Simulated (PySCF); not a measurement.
# C₆H₁₁N: runs on many settings

Aim: see how C₆H₁₁N (`C=C1CC[C@@H]1CN`) answers to the choice of functional, basis, grid and SCF options.

Programs: PySCF 2.14.0, with density-fitted response routines of our own. Each step states its level of theory. These are calculated values for one molecule, in the gas phase or a continuum, unless marked as measured. Atoms are numbered from 0 throughout.

## 1. The starting structure

18 atoms, charge 0, multiplicity 1; geometry from: GFN2-xTB.

Bonds of the start (Å): C0–C1 1.32, C1–C2 1.50, C2–C3 1.54, C3–C4 1.54, C4–C5 1.54, C5–N6 1.45, C4–C1 1.51, C0–H7 1.08, C0–H8 1.08, C2–H9 1.09, C2–H10 1.09, C3–H11 1.09, C3–H12 1.09, C4–H13 1.09, C5–H14 1.09, C5–H15 1.09, N6–H16 1.02, N6–H17 1.01.

## 2. Spin-spin couplings: B97-2/pcSseg-0

The job: settings as JSON, then the geometry in Å.

```
{"job": {"kind": "j", "xc": "B97-2", "basis": "pcSseg-0", "scf": {"aux": "def2-qzvpp-jkfit"}}, "charge": 0, "multiplicity": 1}
C     -0.461791     1.808212     0.945267
C     -0.663955     0.621990     0.409033
C     -1.670484    -0.469936     0.650365
C     -1.136408    -1.189152    -0.602389
C     -0.010543    -0.140228    -0.716087
C      1.390138    -0.680083    -0.377859
N      2.413591     0.330591    -0.208549
H     -1.067381     2.170815     1.759499
H      0.306701     2.475178     0.589473
H     -1.508318    -1.016894     1.579063
H     -2.712761    -0.155346     0.612802
H     -0.792665    -2.209029    -0.443449
H     -1.830091    -1.175085    -1.439771
H      0.031611     0.398260    -1.667400
H      1.339101    -1.253379     0.552012
H      1.712196    -1.354385    -1.177754
H      2.482356     0.905976    -1.042113
H      2.169944     0.938814     0.566201
```

Level: B97-2/pcSseg-0 indirect spin-spin coupling, non-relativistic, gas phase.

The run is started by

```bash
$ OMP_NUM_THREADS=1 python probes_run.py task.json out
```

One launch serves the whole session: the jobs run in the order shown.

Standard output:

```text
final grid: 137336 points
cycle   1  E = -289.1534987773  dE =  7.830e-01  |g| = 3.511e-01  |ddm| = 4.320e+00
cycle   2  E = -289.1542554099  dE = -7.566e-04  |g| = 3.718e-01  |ddm| = 1.002e+00
cycle   3  E = -289.1858108781  dE = -3.156e-02  |g| = 4.049e-02  |ddm| = 5.045e-01
cycle   4  E = -289.1860190686  dE = -2.082e-04  |g| = 2.700e-02  |ddm| = 1.092e-01
cycle   5  E = -289.1862004396  dE = -1.814e-04  |g| = 6.052e-03  |ddm| = 5.246e-02
cycle   6  E = -289.1862090549  dE = -8.615e-06  |g| = 1.675e-03  |ddm| = 8.477e-03
cycle   7  E = -289.1862097670  dE = -7.121e-07  |g| = 1.907e-04  |ddm| = 2.526e-03
cycle   8  E = -289.1862097763  dE = -9.284e-09  |g| = 7.389e-05  |ddm| = 3.687e-04
cycle   9  E = -289.1862097778  dE = -1.419e-09  |g| = 1.034e-05  |ddm| = 1.287e-04
cycle  10  E = -289.1862097778  dE = -3.911e-11  |g| = 1.409e-06  |ddm| = 3.638e-05
converged SCF energy = -289.1862097778

Indirect spin-spin couplings (Hz)
  i      j    bonds     total        FC       PSO       DSO        SD
  0 C    1 C    1    169.892   178.986    -9.311     0.217         -
  0 C    2 C    2     -3.360    -2.898    -0.413    -0.049         -
  0 C    3 C    3     10.440    10.529     0.003    -0.092         -
  0 C    4 C    2     -4.064    -3.626    -0.408    -0.031         -
  0 C    5 C    3      5.604     5.615     0.007    -0.018         -
  0 C    7 H    1    163.711   162.197     0.751     0.763         -
  0 C    8 H    1    162.378   160.793     0.786     0.799         -
  0 C    9 H    3      6.878     7.180    -0.092    -0.210         -
  0 C   10 H    3      6.011     6.308    -0.139    -0.158         -
  0 C   11 H    4      1.221     1.465     0.161    -0.405         -
  0 C   13 H    3      5.060     5.318    -0.132    -0.126         -
  0 C   14 H    4     -0.362    -0.307     0.037    -0.092         -
  0 C   15 H    4      0.243     0.458     0.135    -0.350         -
  0 C   17 H    5      0.214    -0.022    -0.179     0.415         -
  1 C    2 C    1     72.468    72.386    -0.187     0.269         -
  1 C    3 C    2    -19.872   -19.841    -0.110     0.079         -
  1 C    4 C    1     68.636    68.786    -0.453     0.303         -
  1 C    5 C    2     -8.165    -8.040    -0.178     0.053         -
  1 C    6 N    3      0.170     0.126     0.036    -0.007     0.016
  1 C    7 H    2     -7.675    -5.642    -1.685    -0.349         -
  1 C    8 H    2     -7.019    -4.969    -1.719    -0.331         -
  1 C    9 H    2    -11.789   -11.987     0.231    -0.033         -
  1 C   10 H    2    -10.586   -10.694     0.176    -0.068         -
  1 C   11 H    3      4.860     5.242    -0.053    -0.329         -
  1 C   12 H    3      2.376     2.641    -0.054    -0.211         -
  1 C   13 H    2     -9.347    -9.482     0.132     0.003         -
  1 C   14 H    3      2.621     2.397     0.013     0.211         -
  1 C   15 H    3      7.764     7.963     0.147    -0.346         -
  1 C   16 H    4     -0.327    -0.208    -0.072    -0.047         -
  2 C    3 C    1     59.763    58.326     1.209     0.228         -
  2 C    4 C    2     -6.266    -6.191    -0.134     0.059         -
  2 C    5 C    3      1.948     1.928     0.039    -0.019         -
  2 C    7 H    3      8.511     8.606    -0.067    -0.028         -
  2 C    8 H    3     12.022    12.409     0.054    -0.441         -
  2 C    9 H    1    133.274   130.997     1.296     0.980         -
  2 C   10 H    1    136.926   134.699     1.270     0.957         -
  2 C   11 H    2     -5.142    -5.298     0.309    -0.153         -
  2 C   12 H    2     -5.651    -5.838     0.330    -0.143         -
  2 C   13 H    3      4.936     5.208     0.100    -0.372         -
  2 C   14 H    4     -0.229    -0.297    -0.047     0.116         -
  2 C   15 H    4     -0.602    -0.463     0.146    -0.286         -
  3 C    4 C    1     56.488    55.238     0.991     0.259         -
  3 C    5 C    2     -1.647    -1.596    -0.084     0.033         -
  3 C    6 N    3     -0.637    -0.727     0.088     0.026    -0.023
  3 C    7 H    4     -0.852    -0.671     0.147    -0.328         -
  3 C    8 H    4     -0.817    -0.629     0.143    -0.331         -
  3 C    9 H    2     -6.092    -6.285     0.334    -0.140         -
  3 C   10 H    2     -5.200    -5.362     0.339    -0.177         -
  3 C   11 H    1    135.883   133.688     1.212     0.984         -
  3 C   12 H    1    136.110   133.920     1.230     0.959         -
  3 C   13 H    2     -4.976    -5.155     0.287    -0.108         -
  3 C   14 H    3      1.818     1.708    -0.039     0.149         -
  3 C   15 H    3      1.861     1.820     0.006     0.035         -
  3 C   16 H    4     -0.581    -0.437     0.101    -0.244         -
  3 C   17 H    4     -0.607    -0.454     0.077    -0.230         -
  4 C    5 C    1     58.491    58.640    -0.424     0.275         -
  4 C    6 N    2     -0.661    -0.929     0.292    -0.007    -0.017
  4 C    7 H    3     10.912    11.280     0.040    -0.407         -
  4 C    8 H    3      6.997     7.084    -0.117     0.030         -
  4 C    9 H    3      1.974     2.221    -0.007    -0.240         -
  4 C   10 H    3      5.849     6.143     0.060    -0.354         -
  4 C   11 H    2     -4.656    -4.936     0.342    -0.062         -
  4 C   12 H    2     -5.270    -5.480     0.266    -0.056         -
  4 C   13 H    1    140.386   137.891     1.238     1.257         -
  4 C   14 H    2     -3.413    -3.434    -0.043     0.064         -
  4 C   15 H    2     -3.281    -3.353     0.018     0.054         -
  4 C   16 H    3      1.256     1.115     0.019     0.121         -
  4 C   17 H    3      0.397     0.413    -0.103     0.087         -
  5 C    6 N    1    -14.141   -13.728     0.199    -0.087    -0.525
  5 C    7 H    4     -2.101    -1.944     0.109    -0.266         -
  5 C    8 H    4     -1.785    -1.768    -0.010    -0.007         -
  5 C    9 H    4     -1.374    -1.352    -0.008    -0.015         -
  5 C   10 H    4     -2.320    -2.147     0.180    -0.353         -
  5 C   11 H    3      7.055     6.824     0.002     0.230         -
  5 C   12 H    3      4.456     4.599     0.144    -0.287         -
  5 C   13 H    2     -6.774    -6.857     0.068     0.015         -
  5 C   14 H    1    138.517   136.563     0.856     1.097         -
  5 C   15 H    1    140.868   138.925     0.894     1.049         -
  5 C   16 H    2     -3.725    -3.522     0.082    -0.285         -
  5 C   17 H    2     -4.166    -4.004     0.083    -0.246         -
  6 N    7 H    5      0.244     0.166    -0.009     0.085     0.002
  6 N    8 H    5      0.211     0.164     0.114    -0.076     0.009
  6 N   13 H    3     -0.250    -0.288     0.026     0.004     0.009
  6 N   14 H    2     -0.772    -0.708    -0.133     0.048     0.021
  6 N   15 H    2     -1.048    -1.013    -0.118     0.063     0.020
  6 N   16 H    1    -61.999   -59.026    -2.730    -0.378     0.135
  6 N   17 H    1    -63.267   -60.497    -2.527    -0.387     0.144
  7 H    8 H    2     -4.784    -3.272     1.579    -3.091         -
  7 H    9 H    4     -2.297    -2.083    -0.067    -0.146         -
  7 H   10 H    4     -1.740    -1.703    -0.213     0.176         -
  7 H   11 H    5     -0.670     0.095     0.563    -1.327         -
  7 H   12 H    5     -0.599     0.082     0.480    -1.160         -
  7 H   13 H    4     -2.766    -1.805     0.532    -1.493         -
  7 H   14 H    5     -0.323     0.138     0.263    -0.724         -
  7 H   15 H    5     -0.473     0.352     0.606    -1.431         -
  7 H   16 H    6     -0.655    -0.028     0.363    -0.991         -
  8 H    9 H    4     -3.422    -2.418     0.541    -1.545         -
  8 H   10 H    4     -3.009    -2.016     0.522    -1.515         -
  8 H   11 H    5     -0.732     0.071     0.586    -1.390         -
  8 H   12 H    5     -0.571     0.110     0.467    -1.148         -
  8 H   13 H    4     -1.468    -1.513    -0.292     0.336         -
  8 H   14 H    5     -0.273     0.123     0.176    -0.571         -
  8 H   15 H    5     -0.381     0.265     0.428    -1.074         -
  8 H   16 H    6      0.413    -0.034    -0.490     0.937         -
  8 H   17 H    6      1.354    -0.206    -1.131     2.692         -
  9 H   10 H    2    -13.809   -12.859     1.098    -2.047         -
  9 H   11 H    3      6.887     6.815    -0.157     0.229         -
  9 H   12 H    3      3.187     4.553     0.913    -2.279         -
  9 H   13 H    4     -3.741    -2.503     0.957    -2.195         -
  9 H   14 H    5      0.728     0.111    -0.562     1.179         -
  9 H   15 H    5     -0.161     0.330     0.406    -0.897         -
  9 H   16 H    6     -0.688    -0.041     0.467    -1.114         -
 10 H   11 H    3      1.579     2.781     0.776    -1.977         -
 10 H   12 H    3      6.647     6.621    -0.114     0.140         -
 10 H   14 H    5     -0.518     0.129     0.551    -1.197         -
 10 H   15 H    5     -0.891    -0.136     0.673    -1.428         -
 10 H   16 H    6     -0.600     0.000     0.484    -1.084         -
 10 H   17 H    6     -0.475     0.000     0.420    -0.895         -
 11 H   12 H    2    -10.835    -9.771     1.008    -2.072         -
 11 H   13 H    3      1.199     2.290     0.783    -1.874         -
 11 H   14 H    4      0.585    -0.218    -0.700     1.503         -
 11 H   15 H    4      0.373    -0.098    -0.442     0.913         -
 11 H   16 H    5     -0.612    -0.005     0.468    -1.075         -
 11 H   17 H    5     -0.536     0.009     0.405    -0.949         -
 12 H   13 H    3      5.991     5.834    -0.216     0.373         -
 12 H   14 H    4     -1.025    -0.216     0.651    -1.459         -
 12 H   15 H    4     -0.576    -0.214     0.238    -0.600         -
 12 H   16 H    5     -0.491    -0.042     0.368    -0.816         -
 12 H   17 H    5     -0.675     0.014     0.550    -1.239         -
 13 H   14 H    3      5.165     6.616     1.067    -2.519         -
 13 H   15 H    3      3.319     3.314    -0.004     0.009         -
 13 H   16 H    4      0.673    -0.132    -0.725     1.531         -
 13 H   17 H    4     -0.585    -0.121     0.170    -0.633         -
 14 H   15 H    2    -11.528   -10.650     0.808    -1.686         -
 14 H   16 H    3      7.302     9.491     1.242    -3.432         -
 14 H   17 H    3      1.794     2.088    -0.109    -0.185         -
 15 H   16 H    3      1.006     1.498     0.113    -0.605         -
 15 H   17 H    3      7.152     9.335     1.245    -3.428         -
 16 H   17 H    2     -7.357    -5.715     1.977    -3.618         -
```

It took 12 s on 1 thread of Intel Xeon Platinum 8488C, shared host; peak memory 0.54 GiB.

This basis has no tight s functions, so the Fermi-contact terms are rough.


```csv
pair,bonds,J (Hz),Fermi contact (Hz),dihedral (°)
C0–C1,1,169.9,179.0,–
C0–H7,1,163.7,162.2,–
C0–H8,1,162.4,160.8,–
C5–H15,1,140.9,138.9,–
C4–H13,1,140.4,137.9,–
C5–H14,1,138.5,136.6,–
C2–H10,1,136.9,134.7,–
C3–H12,1,136.1,133.9,–
C3–H11,1,135.9,133.7,–
C1–C3,2,-19.9,-19.8,–
H9–H10,2,-13.8,-12.9,–
C1–H9,2,-11.8,-12.0,–
H14–H15,2,-11.5,-10.7,–
H11–H12,2,-10.8,-9.8,–
C1–H10,2,-10.6,-10.7,–
C1–H13,2,-9.3,-9.5,–
C1–C5,2,-8.2,-8.0,–
C1–H7,2,-7.7,-5.6,–
C2–H8,3,12.0,12.4,-177
C4–H7,3,10.9,11.3,179
C0–C3,3,10.4,10.5,–
C2–H7,3,8.5,8.6,2
C1–H15,3,7.8,8.0,171
C5–H11,3,7.1,6.8,-9
C4–H8,3,7.0,7.1,0
H9–H11,3,6.9,6.8,8
C0–H9,3,6.9,7.2,-73
H9–H13,4,-3.7,-2.5,–
H8–H9,4,-3.4,-2.4,–
H8–H10,4,-3.0,-2.0,–
H7–H13,4,-2.8,-1.8,–
C5–H10,4,-2.3,-2.1,–
H7–H9,4,-2.3,-2.1,–
C5–H7,4,-2.1,-1.9,–
C5–H8,4,-1.8,-1.8,–
H7–H10,4,-1.7,-1.7,–
```

The spin-dipole term was solved for some atoms only; pairs without it lack that part.

Quadrupole couplings from the field gradients of the same density:

```csv
atom,isotope,eQq/h (MHz),η
N6,14N,-6.155,0.12
```

## 3. Excited states and response: wB97X-D/def2-SVPD in chloroform

Settings changed since step 2:

```diff
@@ -1,2 +1,2 @@
-{"job": {"kind": "j", "xc": "B97-2", "basis": "pcSseg-0", "scf": {"aux": "def2-qzvpp-jkfit"}}, "charge": 0, "multiplicity": 1}
+{"job": {"kind": "uv", "xc": "wB97X-D", "basis": "def2-SVPD", "solvent": "chloroform", "nstates": 3, "ntriplets": 5, "tda": false, "grid": 1}, "charge": 0, "multiplicity": 1}
 C     -0.461791     1.808212     0.945267
```

With the program's defaults for keys left out, this is: TDDFT wB97X-D/def2-SVPD, vertical, IEF-PCM chloroform (non-equilibrium linear response), core orbitals frozen in the response.

Standard output:

```text
final grid: 63392 points
cycle   1  E = -289.6408780462  dE =  1.102e+00  |g| = 3.475e-01  |ddm| = 7.437e+00
cycle   2  E = -289.6608592037  dE = -1.998e-02  |g| = 2.601e-01  |ddm| = 2.393e+00
cycle   3  E = -289.6749810392  dE = -1.412e-02  |g| = 4.430e-02  |ddm| = 7.981e-01
cycle   4  E = -289.6754694922  dE = -4.885e-04  |g| = 1.754e-02  |ddm| = 3.545e-01
cycle   5  E = -289.6755544875  dE = -8.500e-05  |g| = 4.121e-03  |ddm| = 1.125e-01
cycle   6  E = -289.6755613596  dE = -6.872e-06  |g| = 1.483e-03  |ddm| = 6.926e-02
cycle   7  E = -289.6755623257  dE = -9.661e-07  |g| = 7.302e-04  |ddm| = 3.251e-02
cycle   8  E = -289.6755625526  dE = -2.269e-07  |g| = 1.114e-04  |ddm| = 1.544e-02
cycle   9  E = -289.6755625626  dE = -1.002e-08  |g| = 5.111e-05  |ddm| = 4.181e-03
cycle  10  E = -289.6755625637  dE = -1.056e-09  |g| = 1.451e-05  |ddm| = 6.481e-04
cycle  11  E = -289.6755625639  dE = -1.478e-10  |g| = 3.506e-06  |ddm| = 2.507e-04
converged SCF energy = -289.6755625639

Static polarisability (au): isotropic 97.691, principal 80.958 99.093 113.020

Singlet excitations
state   eV       nm        f      main configurations
  1   6.4505    192.2   0.13876   H->L 0.93
  2   6.8573    180.8   0.10573   H->L+1 0.49, H->L+3 0.16, H-1->L 0.14
  3   6.8881    180.0   0.14578   H-1->L 0.70, H-2->L 0.12, H->L+1 0.10

Triplet excitations (Tamm-Dancoff, eV): 4.4627 6.3946 6.7132 7.1168 7.3099
```

It took 31 s on 1 thread of Intel Xeon Platinum 8488C, shared host; peak memory 1 GiB.

Frontier orbitals and where they lie:

```csv
orbital,eV,atoms
HOMO−3,-11.03,"C3 26 %, C4 20 %, C1 15 %"
HOMO−2,-10.46,"C1 19 %, C4 18 %, C2 14 %"
HOMO−1,-9.16,"C0 27 %, C1 24 %, N6 18 %"
HOMO,-8.65,"N6 40 %, C5 11 %, C0 11 %"
LUMO,1.95,"C1 27 %, C0 24 %, C4 7 %"
LUMO+1,2.57,"C0 22 %, C2 10 %, C5 8 %"
LUMO+2,2.93,"C3 19 %, H11 13 %, H12 11 %"
```

With each of the 3 states as a Gaussian band of 0.4 eV half-width at 1/e, the curve within the window shown has maxima at 182 nm (ε 12,000) L/(mol cm). Beyond the last state computed it falls off for lack of states. The curve at chosen wavelengths:

```json
{"nm": "172", "ε (L/mol/cm)": "5711"}
{"nm": "174", "ε (L/mol/cm)": "7686"}
{"nm": "175", "ε (L/mol/cm)": "8649"}
{"nm": "177", "ε (L/mol/cm)": "10363"}
{"nm": "178", "ε (L/mol/cm)": "11059"}
{"nm": "180", "ε (L/mol/cm)": "12042"}
{"nm": "181", "ε (L/mol/cm)": "12316"}
{"nm": "183", "ε (L/mol/cm)": "12445"}
{"nm": "184", "ε (L/mol/cm)": "12323"}
{"nm": "186", "ε (L/mol/cm)": "11780"}
{"nm": "188", "ε (L/mol/cm)": "10940"}
{"nm": "189", "ε (L/mol/cm)": "10442"}
{"nm": "191", "ε (L/mol/cm)": "9344"}
{"nm": "192", "ε (L/mol/cm)": "8761"}
{"nm": "194", "ε (L/mol/cm)": "7561"}
{"nm": "195", "ε (L/mol/cm)": "6956"}
{"nm": "197", "ε (L/mol/cm)": "5770"}
{"nm": "199", "ε (L/mol/cm)": "4649"}
{"nm": "200", "ε (L/mol/cm)": "4126"}
{"nm": "202", "ε (L/mol/cm)": "3175"}
{"nm": "203", "ε (L/mol/cm)": "2753"}
{"nm": "205", "ε (L/mol/cm)": "2021"}
{"nm": "206", "ε (L/mol/cm)": "1711"}
{"nm": "208", "ε (L/mol/cm)": "1199"}
{"nm": "209", "ε (L/mol/cm)": "992"}
{"nm": "211", "ε (L/mol/cm)": "665"}
```

Further results of this job:

```csv
property,computed
dipole moment (D),1.71
polarisability (Å³),14.48
HOMO–LUMO gap (eV),10.60
−ε(HOMO) (eV),8.65
```

## 4. Shielding tensors: mPW1PW91/pcSseg-1 in acetonitrile

Settings changed since step 3:

```diff
@@ -1,2 +1,2 @@
-{"job": {"kind": "uv", "xc": "wB97X-D", "basis": "def2-SVPD", "solvent": "chloroform", "nstates": 3, "ntriplets": 5, "tda": false, "grid": 1}, "charge": 0, "multiplicity": 1}
+{"job": {"kind": "nmr", "xc": "mPW1PW91", "basis": "pcSseg-1", "solvent": "acetonitrile", "pop": false, "scf": {"conv": 1e-08}}, "charge": 0, "multiplicity": 1}
 C     -0.461791     1.808212     0.945267
```

Method: GIAO mPW1PW91/pcSseg-1 NMR shielding, non-relativistic, IEF-PCM acetonitrile.

Standard output:

```text
final grid: 137336 points
cycle   1  E = -289.8125319765  dE =  8.690e-01  |g| = 4.367e-01  |ddm| = 3.782e+00
cycle   2  E = -289.8136198955  dE = -1.088e-03  |g| = 4.536e-01  |ddm| = 8.070e-01
cycle   3  E = -289.8623063068  dE = -4.869e-02  |g| = 4.324e-02  |ddm| = 4.149e-01
cycle   4  E = -289.8625803680  dE = -2.741e-04  |g| = 2.151e-02  |ddm| = 4.458e-02
cycle   5  E = -289.8626793207  dE = -9.895e-05  |g| = 4.898e-03  |ddm| = 2.070e-02
cycle   6  E = -289.8626842599  dE = -4.939e-06  |g| = 1.658e-03  |ddm| = 4.578e-03
cycle   7  E = -289.8626849177  dE = -6.579e-07  |g| = 2.930e-04  |ddm| = 1.552e-03
cycle   8  E = -289.8626849376  dE = -1.980e-08  |g| = 1.001e-04  |ddm| = 3.737e-04
cycle   9  E = -289.8626849400  dE = -2.412e-09  |g| = 2.081e-05  |ddm| = 1.096e-04
converged SCF energy = -289.8626849400

GIAO shielding tensors (ppm)
atom      isotropic    diamagn.    paramagn.     s11        s22        s33       span
  0 C       74.212     254.564    -180.352    -32.672     94.424    160.885    193.557
  1 C       22.225     261.912    -239.687    -88.737      8.318    147.094    235.831
  2 C      157.130     249.223     -92.093    144.733    152.168    174.488     29.754
  3 C      166.133     252.247     -86.114    153.273    164.115    181.012     27.739
  4 C      136.550     248.449    -111.899    131.776    135.088    142.785     11.009
  5 C      134.160     245.282    -111.123    104.627    138.520    159.331     54.704
  6 N      235.961     319.391     -83.430    205.991    233.910    267.982     61.990
  7 H       26.590      30.431      -3.841     23.731     25.525     30.514      6.783
  8 H       26.421      32.476      -6.055     22.597     25.471     31.195      8.599
  9 H       28.891      30.098      -1.207     25.885     26.800     33.987      8.103
 10 H       28.991      29.745      -0.754     25.159     27.195     34.618      9.460
 11 H       30.293      31.197      -0.904     27.020     28.607     35.252      8.233
 12 H       29.575      30.843      -1.268     26.388     27.158     35.180      8.793
 13 H       29.065      33.469      -4.403     26.003     28.237     32.956      6.952
 14 H       29.317      31.169      -1.852     24.192     30.144     33.616      9.425
 15 H       28.725      30.255      -1.531     23.436     29.185     33.554     10.118
 16 H       31.345      32.382      -1.038     25.005     27.791     41.238     16.233
 17 H       30.063      33.697      -3.634     23.068     28.593     38.528     15.460
```

Wall time 21 s (1 thread of Intel Xeon Platinum 8488C, shared host); peak memory 1 GiB.

Shifts follow as δ = σ(reference) − σ, with reference shieldings (ppm) from runs at the same level and on the same kind of geometry: 1H TMS 31.74, 13C TMS 187.0. The references are single molecules in the same continuum. Atoms listed in one row are averaged.

```csv
atoms,environment,σ (ppm),δ (ppm)
C1,fully substituted alkene carbon,22.2,164.8
C0,terminal =CH2 carbon,74.2,112.8
C5,sp3 CH2 bonded to N,134.2,52.8
C4,allylic sp3 CH,136.5,50.4
C2,allylic sp3 CH2,157.1,29.9
C3,sp3 CH2 in a ring,166.1,20.9
H8,hydrogen on a terminal =CH2 carbon,26.42,5.32
H7,hydrogen on a terminal =CH2 carbon,26.59,5.15
H15,hydrogen on an sp3 CH2 bonded to N,28.72,3.02
H9,hydrogen on an allylic sp3 CH2,28.89,2.85
H10,hydrogen on an allylic sp3 CH2,28.99,2.75
H13,hydrogen on an allylic sp3 CH,29.07,2.67
H14,hydrogen on an sp3 CH2 bonded to N,29.32,2.42
H12,hydrogen on an sp3 CH2 in a ring,29.58,2.16
H11,hydrogen on an sp3 CH2 in a ring,30.29,1.45
"H16, H17",hydrogen on an amine nitrogen,30.70,1.04
N6,amine nitrogen,236.0,–
```

Ring of atoms C1, C2, C3, C4: NICS(0) 3.0, NICS(1) -0.7, NICS(1)zz 2.6 ppm (means of both faces).

[end of part 1 of 2]
